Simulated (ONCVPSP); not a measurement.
**An ONCV potential for N, from input to tests**

Do these settings give a usable potential? It is generated, then checked for transferability, scattering, ghosts and hardness.

Method: ONCVPSP 4.0.1.1 (patched build), PBE, scalar-relativistic.

## Step 1: Starting point

Typed settings, in words:

| Item | Value |
| --- | --- |
| element | nitrogen (N, Z = 7) |
| type | optimised norm-conserving Vanderbilt (ONCV) |
| frozen core | [He] |
| valence charge | 5 |
| reference configuration | 2s2 2p3 |
| partial waves | 2s: rc 0.70 bohr, ncon 4, nbas 8, qcut 7.3 1/bohr, local; 2p: rc 1.75 bohr, ncon 3, nbas 7, qcut 8.9 1/bohr, 2 projectors, debl 2.3 Ha; d scattering state at 0.34 Ha: rc 1.65 bohr, ncon 3, nbas 5, qcut 5.3 1/bohr, 3 projectors, debl 3.8 Ha |
| local potential | the s channel |
| core correction | Teter function, fcfact 2.75, rcfact 1.05 |

## Step 2: Generating the potential

The input, N.dat:

```
# ATOM AND REFERENCE CONFIGURATION
# atsym  z   nc   nv     iexc    psfile
  N 7.00    1    2        4      upf
#
#   n    l    f
    1    0    2.00
    2    0    2.00
    2    1    3.00
#
# PSEUDOPOTENTIAL AND OPTIMIZATION
# lmax
    2
#
#   l,   rc,      ep,       ncon, nbas, qcut
    0    0.70    0.00    4    8    7.30
    1    1.75    0.00    3    7    8.90
    2    1.65    0.34    3    5    5.30
#
# LOCAL POTENTIAL
# lloc, lpopt,  rc(5),   dvloc0
    0    5    0.70    0.00
#
# VANDERBILT-KLEINMAN-BYLANDER PROJECTORs
# l, nproj, debl
    0    0    1.30
    1    2    2.30
    2    3    3.80
#
# MODEL CORE CHARGE
# icmod, fcfact, rcfact
    3    2.75    1.05
#
# LOG DERIVATIVE ANALYSIS
# epsh1, epsh2, depsh
   -2.00    5.00    0.02
#
# OUTPUT GRID
# rlmax, drl
    6.00    0.01
#
# TEST CONFIGURATIONS
# ncnf
    4
# nvcnf
#   n    l    f
    2
    2    0    2.00
    2    1    2.00
#
    2
    2    0    2.00
    2    1    1.00
#
    2
    2    0    2.00
    2    1    0.00
#
    2
    2    0    1.00
    2    1    3.00
#
```

The run is started by

```
$ oncvpsp.x < N.dat > N.out
```

The output, N.out (without the consistency checks and plot data):

```text
ONCVPSP  (Optimized Norm-Conservinng Vanderbilt PSeudopotential)
scalar-relativistic version 4.0.1.1, modified

#   n    l    f        energy (Ha)
    1    0    2.00    -1.4138222E+01
    2    0    2.00    -6.8290674E-01
    2    1    3.00    -2.6054783E-01

Reference configufation results
  iterations    23
  all-electron total energy (Ha)   -5.44530351D+01

Begin loop to  construct optimized pseudo wave functions
and semi-local pseudopoentials for all angular momenta

Calculating optimized projector #   1

 for l=   0

    Fraction of norm inside rc  0.113829
    Optimizing pswf for qcut=   7.30 a_B^-1,  ecut=  26.62 Ha
    Residual kinetic energy error=  2.31D-03 Ha

    Energy error per electron        Cutoff
         Ha          eV             Ha
         0.01000     0.27211       18.97
         0.00100     0.02721       65.72
         0.00010     0.00272      334.73
         0.00001     0.00027      411.03

   Wellstate for l =  1  n =  4
     eigenvalue =   2.0395
     asymptotic potential =   2.5395
     half-point radius =  3.5047

Calculating optimized projector #   1

 for l=   1

    Fraction of norm inside rc  0.705763
    Optimizing pswf for qcut=   8.90 a_B^-1,  ecut=  39.63 Ha
    Residual kinetic energy error=  1.96D-08 Ha

    Energy error per electron        Cutoff
         Ha          eV             Ha
         0.01000     0.27211       16.91
         0.00100     0.02721       22.74
         0.00010     0.00272       27.64
         0.00001     0.00027       31.64

Calculating optimized projector #   2

 for l=   1

    Fraction of norm inside rc  0.163762
    Optimizing pswf for qcut=   8.90 a_B^-1,  ecut=  39.63 Ha
    Residual kinetic energy error=  2.31D-07 Ha

    Energy error per electron        Cutoff
         Ha          eV             Ha
         0.01000     0.27211       19.12
         0.00100     0.02721       25.43
         0.00010     0.00272       30.43
         0.00001     0.00027       34.29

   Wellstate for l =  2  n =  3
     eigenvalue =   0.3400
     asymptotic potential =   0.8400
     half-point radius =  6.2640

   Wellstate for l =  2  n =  5
     eigenvalue =   4.1400
     asymptotic potential =   4.6400
     half-point radius =  3.1730

   Wellstate for l =  2  n =  6
     eigenvalue =   7.9400
     asymptotic potential =   8.4400
     half-point radius =  2.8857

Calculating optimized projector #   1

 for l=   2

    Fraction of norm inside rc  0.018785
    Optimizing pswf for qcut=   5.31 a_B^-1,  ecut=  14.08 Ha
    Residual kinetic energy error=  1.15D-05 Ha

    Energy error per electron        Cutoff
         Ha          eV             Ha
         0.01000     0.27211        1.70
         0.00100     0.02721        5.18
         0.00010     0.00272        9.94
         0.00001     0.00027       14.48

Calculating optimized projector #   2

 for l=   2

    Fraction of norm inside rc  0.158094
    Optimizing pswf for qcut=   5.31 a_B^-1,  ecut=  14.08 Ha
    Residual kinetic energy error=  9.54D-03 Ha

    Energy error per electron        Cutoff
         Ha          eV             Ha
         0.01000     0.27211       13.87
         0.00100     0.02721       22.75
         0.00010     0.00272       40.62
         0.00001     0.00027       48.64

Calculating optimized projector #   3

 for l=   2

    Fraction of norm inside rc  0.140551
    Optimizing pswf for qcut=   5.31 a_B^-1,  ecut=  14.08 Ha
    Residual kinetic energy error=  9.17D-02 Ha

    Energy error per electron        Cutoff
         Ha          eV             Ha
         0.01000     0.27211       18.94
         0.00100     0.02721       27.58
         0.00010     0.00272       54.78
         0.00001     0.00027       85.48

Construct Vanderbilt / Kleinmman-Bylander projectors

B matrix Hermiticity error, ll=   1
   1   2   -6.9371E-05

  Orthonormal projector coefficients -7.0885E+00 -7.1320E-01

B matrix Hermiticity error, ll=   2
   1   2   -2.6642E-05
   1   3   -9.4624E-06
   2   3    1.2549E-04

  Orthonormal projector coefficients -1.1562E+01 -1.6891E+00 -6.7532E-01

Model core correction analysis
  based on d2Exc/dn_idn_j

d2excae - all-electron derivatives

   -5.195951D-02   -4.408260D-02
   -4.408555D-02   -4.150166D-02

d2excps - pseudofunction derivatives with no core correction

   -5.073961D-02   -4.613763D-02
   -4.613912D-02   -4.349760D-02

rms 2nd derivative error    1.864950E-03

rmatch, rhocmatch    0.4635    5.2670

Teter function model core charge with specified parameters

d2excps - pseudofunction derivatives with core correction

   -5.062944D-02   -4.624729D-02
   -4.624850D-02   -4.381318D-02

rms 2nd derivative error    2.029554E-03

Pseudoatom total energy   -9.603022

Diagnostic tests using Vanderbilt-Kleinman-Bylander pseudopotentials
  1 or more projectors used as specified by nproj input data

   l    rcore       rmatch      e in        delta e   norm test  slope test

   0   0.7004018   0.7216675  -0.6829067   0.0000036   1.0000131   1.0000076

   1   1.7596904   1.8131184  -0.2605478  -0.0000024   1.0000183   1.0000226
   1   1.7596904   1.8131184   2.0394522   0.0000090   1.0000616   1.0000616

   2   1.6575111   1.7078368   0.3400000  -0.0000410   1.0000364   1.0000364
   2   1.6575111   1.7078368   4.1400000  -0.0000106   1.0001524   1.0001524
   2   1.6575111   1.7078368   7.9400000   0.0000359   1.0004168   1.0004168

 Testing for bound ghosts
   n   l    E NL Schr. Eq   E Basis Diag.   E Cutoff

   2   1       -0.260550       -0.257060     71.68

 Testing for highly-localized positive-energy ghosts
       l    <radius>/rc     E Basis Diag.   E Cutoff

Test configuration 0

   n   l     f        eae           eps        diff
   1   0  2.0000  -14.13822183
   2   0  2.0000   -0.68290674   -0.68290319    3.55D-06
   2   1  3.0000   -0.26054783   -0.26055022   -2.40D-06

    Total energies and differences
      AE_ref= -5.44530351D+01  AE_tst= -5.44530351D+01  dif=  0.00D+00
      PS_ref= -9.60302240D+00  PS_tst= -9.60302240D+00  dif= -7.11D-15
      PSP excitation error=  7.11D-15

Test configuration 1

   n   l     f        eae           eps        diff
   1   0  2.0000  -14.76144207
   2   0  2.0000   -1.19296401   -1.19242092    5.43D-04
   2   1  2.0000   -0.76027961   -0.75754125    2.74D-03

    Total energies and differences
      AE_ref= -5.44530351D+01  AE_tst= -5.39535657D+01  dif=  4.99D-01
      PS_ref= -9.60302240D+00  PS_tst= -9.10448005D+00  dif=  4.99D-01
      PSP excitation error=  9.27D-04

Test configuration 2

   n   l     f        eae           eps        diff
   1   0  2.0000  -15.57681778
   2   0  2.0000   -1.80659260   -1.80125762    5.33D-03
   2   1  1.0000   -1.37852229   -1.36456944    1.40D-02

    Total energies and differences
      AE_ref= -5.44530351D+01  AE_tst= -5.28932188D+01  dif=  1.56D+00
      PS_ref= -9.60302240D+00  PS_tst= -8.05141908D+00  dif=  1.55D+00
      PSP excitation error=  8.21D-03

Test configuration 3

   n   l     f        eae           eps        diff
   1   0  2.0000  -16.56788995
   2   0  2.0000   -2.50354763   -2.48261426    2.09D-02

    Total energies and differences
      AE_ref= -5.44530351D+01  AE_tst= -5.11629894D+01  dif=  3.29D+00
      PS_ref= -9.60302240D+00  PS_tst= -6.34787450D+00  dif=  3.26D+00
      PSP excitation error=  3.49D-02

Test configuration 4

   n   l     f        eae           eps        diff
   1   0  2.0000  -14.76836705
   2   0  1.0000   -1.19709704   -1.19920429   -2.11D-03
   2   1  3.0000   -0.76390853   -0.76461040   -7.02D-04

    Total energies and differences
      AE_ref= -5.44530351D+01  AE_tst= -5.35206244D+01  dif=  9.32D-01
      PS_ref= -9.60302240D+00  PS_tst= -8.66974082D+00  dif=  9.33D-01
      PSP excitation error= -8.71D-04
```

It took 3.4 s on 1 thread of Neoverse-N1, shared host.

Partial waves on a coarse radial grid (AE all-electron, PS pseudo):

| r (bohr) | 2p AE | 2p PS |
| --- | --- | --- |
| 0.088 | 0.0587 | 0.0239 |
| 0.175 | 0.1762 | 0.0909 |
| 0.262 | 0.3059 | 0.1921 |
| 0.350 | 0.4278 | 0.3154 |
| 0.438 | 0.5317 | 0.4447 |
| 0.525 | 0.6146 | 0.5642 |
| 0.612 | 0.6790 | 0.6651 |
| 0.700 | 0.7263 | 0.7417 |
| 0.788 | 0.7575 | 0.7911 |
| 0.875 | 0.7748 | 0.8154 |
| 0.962 | 0.7808 | 0.8198 |
| 1.050 | 0.7778 | 0.8097 |
| 1.138 | 0.7675 | 0.7904 |
| 1.225 | 0.7519 | 0.7663 |
| 1.312 | 0.7321 | 0.7400 |
| 1.400 | 0.7091 | 0.7127 |
| 1.487 | 0.6843 | 0.6856 |
| 1.575 | 0.6578 | 0.6581 |
| 1.662 | 0.6309 | 0.6309 |
| 1.750 | 0.6033 | 0.6032 |
| 1.838 | 0.5756 | 0.5756 |
| 1.925 | 0.5486 | 0.5486 |
| 2.012 | 0.5221 | 0.5221 |
| 2.100 | 0.4960 | 0.4960 |
| 2.188 | 0.4706 | 0.4706 |
| 2.275 | 0.4464 | 0.4464 |

Densities times 4π (e/bohr³); a dash where the program caps the true core:

| r (bohr) | pseudo valence | true core | model core |
| --- | --- | --- | --- |
| 0.088 | 1.181 | – | 13.05 |
| 0.262 | 2.907 | – | 5.635 |
| 0.438 | 4.921 | 7.294 | 0.8653 |
| 0.612 | 5.75 | 0.8194 | 0.02432 |
| 0.788 | 5.223 | 0.09438 | 0.000271 |
| 0.962 | 3.9 | 0.01146 | 1.169e-06 |
| 1.138 | 2.644 | 0.001397 | 5.576e-06 |
| 1.312 | 1.743 | 0.000178 | 1.4e-06 |
| 1.487 | 1.14 | 2.29e-05 | 0 |
| 1.662 | 0.7459 | 2.993e-06 | 0 |
| 1.838 | 0.4876 | 4e-07 | 0 |
| 2.012 | 0.3213 | 6.019e-08 | 0 |
| 2.188 | 0.2118 | 0 | 0 |

## Step 3: Transferability, from the output's test configurations

Excitation and ionisation energies from 2s2 2p3, with the error of the potential.

| valence configuration | charge | ΔE all-electron (eV) | error AE − PS (meV) |
| --- | --- | --- | --- |
| 2s2 2p2 | +1 | 13.591 | +25 |
| 2s2 2p1 | +2 | 42.445 | +223 |
| 2s2 2p0 | +3 | 89.527 | +950 |
| 2s1 2p3 | +1 | 25.372 | -24 |

## Step 4: Scattering by logarithmic derivatives

Taken from the files of the generation run. The phase is arctan(r·R′/R) of the radial function R, unwrapped, with energies in Ha. A pole is an energy at which the radial function vanishes at the test radius. The pseudo phase is shifted by a multiple of π to meet the all-electron one at the reference energy. Levels narrower than the energy grid can be missing from the poles. The last column is the largest difference on the grid between −0.5 and +0.5 Ha.

| channel | radius (bohr) | reference (Ha) | poles AE | poles PS | window around the reference with phases within 0.05 rad (Ha) | largest difference near zero (rad) |
| --- | --- | --- | --- | --- | --- | --- |
| s | 0.71 | -0.68 | none | none | the whole range | 0.004 |
| p | 1.78 | -0.26 | 0.31 | 0.31 | the whole range | 0.000 |
| d | 1.68 | 0.34 | 3.83 | 3.83 | the whole range | 0.000 |

Phases (rad) along the scan:

| E (Ha) | s AE | s PS | d AE | d PS |
| --- | --- | --- | --- | --- |
| -1.98 | 0.297 | 0.291 | 1.227 | 1.227 |
| -1.62 | 0.206 | 0.203 | 1.195 | 1.195 |
| -1.26 | 0.109 | 0.107 | 1.153 | 1.153 |
| -0.90 | 0.007 | 0.007 | 1.098 | 1.098 |
| -0.54 | -0.097 | -0.097 | 1.020 | 1.020 |
| -0.18 | -0.202 | -0.203 | 0.905 | 0.905 |
| 0.18 | -0.305 | -0.308 | 0.722 | 0.722 |
| 0.54 | -0.405 | -0.411 | 0.414 | 0.414 |
| 0.90 | -0.500 | -0.510 | -0.068 | -0.068 |
| 1.26 | -0.589 | -0.602 | -0.587 | -0.588 |
| 1.62 | -0.670 | -0.688 | -0.949 | -0.949 |
| 1.98 | -0.745 | -0.766 | -1.165 | -1.165 |
| 2.34 | -0.813 | -0.838 | -1.301 | -1.301 |
| 2.70 | -0.875 | -0.903 | -1.393 | -1.393 |
| 3.06 | -0.930 | -0.962 | -1.461 | -1.461 |
| 3.42 | -0.980 | -1.016 | -1.516 | -1.516 |
| 3.78 | -1.026 | -1.064 | -1.564 | -1.564 |
| 4.14 | -1.067 | -1.108 | -1.608 | -1.608 |
| 4.50 | -1.105 | -1.148 | -1.653 | -1.653 |
| 4.86 | -1.139 | -1.185 | -1.704 | -1.704 |

## Step 5: Plane-wave cutoff and ghosts

Read off the output, the cutoffs (Ha) at which the residual kinetic energy of the hardest occupied pseudo-wave falls to 1 and 0.1 mHa per electron: 66 Ha and 335 Ha.

The program's own ghost test: no bound ghost flagged; no localised positive-energy state flagged.

Cutoff (Ha) at which the first wave of each channel reaches a given error (Ha per electron):

| error | s | p | d |
| --- | --- | --- | --- |
| 1.0e-02 | 19.0 | 16.9 | 1.7 |
| 3.2e-03 | 24.4 | 20.0 | 3.2 |
| 1.0e-03 | 65.7 | 22.7 | 5.2 |
| 3.2e-04 | 275.9 | 25.3 | 7.6 |
| 1.0e-04 | 334.7 | 27.6 | 9.9 |
| 3.2e-05 | 366.5 | 29.7 | 12.1 |
| 1.0e-05 | 411.0 | 31.6 | 14.5 |

## Step 6: Results

| quantity | value |
| --- | --- |
| cutoffs for 1 and 0.1 mHa per electron, occupied waves | 66 Ha and 335 Ha |
| bound ghosts | none found |
| GHOST(+) flags | none at low energy |
| largest test error (AE − PS) | +950 meV, for 2s2 2p0 |
| largest phase difference near zero energy, channels read | 0.004 rad |
| rms error of d²Exc/dn², without and with the model core | 1.86 and 2.03 mHa |

By total energies transferability is poor: the largest error is 950 meV on 89.5 eV, for 2s2 2p0. That test lies far up in energy; among those under 40 eV, nearer to bonding, the largest error is 25 meV. It counts as very hard, with 66 Ha needed at the looser tolerance. The tighter tolerance needs 335 Ha, and converged work needs a cutoff nearer that. At the looser tolerance the 2s wave is the slowest; 2p needs 23 Ha. No bound ghost shows below the valence levels. Near zero energy the phases of the channels with partial waves agree within 0.004 rad.
